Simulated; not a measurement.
# Sb2Au: the cost of one run

Program: an electronic-structure code. Level of theory: DFT PBE, scalar-relativistic, plane waves, PAW. These are calculated values, not measurements.

1 further run of the same task is left out (set aside as unsound or not needed).

## Step 1: The starting structure

Symmetry: Fm-3m, No. 225, cubic system. The conventional cell has a = 6.656 Å, b = 6.656 Å, c = 6.656 Å, α = 90.00°, β = 90.00°, γ = 90.00°. Sb (site symmetry -43m) is surrounded by 4 Au at 2.88 Å. Au (site symmetry m-3m) is surrounded by 8 Sb at 2.88 Å.

As a file:

```cif
data_structure
_symmetry_space_group_name_H-M 'P 1'
_symmetry_Int_Tables_number 1
_cell_length_a 4.7065
_cell_length_b 4.7065
_cell_length_c 4.7065
_cell_angle_alpha 60.000
_cell_angle_beta 60.000
_cell_angle_gamma 60.000
_cell_volume 73.72
loop_
_atom_site_label
_atom_site_type_symbol
_atom_site_fract_x
_atom_site_fract_y
_atom_site_fract_z
_atom_site_occupancy
Sb1 Sb 0.25000 0.25000 0.25000 1
Sb2 Sb 0.75000 0.75000 0.75000 1
Au1 Au 0.00000 0.00000 0.00000 1
```

The structure comes from the Crystallography Open Database.

## Step 2: A change within a subgroup

The change: strain xx, yy, zz, yz, xz, xy = -2.6, -1.2, -2.6, +1.0, +0.8, +1.0 %; atoms moved by 0.25 Å root mean square, at most 0.31 Å.

input.yaml

```yaml
crystal:
  lattice:
    - [0.05930496, 3.3216768, 3.27328768]
    - [3.26603264, 0.06656, 3.26603264]
    - [3.27328768, 3.3216768, 0.05930496]
  atoms:
    - { symbol: Sb, position: [0.2561259319, 0.2433994633, 0.2561259319] }
    - { symbol: Sb, position: [0.7340563048, 0.8281809702, 0.7340563048] }
    - { symbol: Au, position: [0.0098177633, -0.0715804335, 0.0098177633] }
basis:
  ecutwfc: 420
kpoints:
  mp_grid: { grid: [10, 10, 10] }
hamiltonian:
  xc: pbe
scf:
  occupations: { method: gaussian, width: 0.1 }
output:
  forces: true
  stress: true
  eigenvalues: true
  populations: true
```

Started as:

```console
> dft run input.yaml --threads 1 --pin off --max-ram 1331MiB --backend cpu --events-out ev --progress --plain --runs-dir out
```

What time and memory should one allow on 1 thread of an x86-64 CPU, shared host?

About 2 min, with a peak of 0.75 GiB.
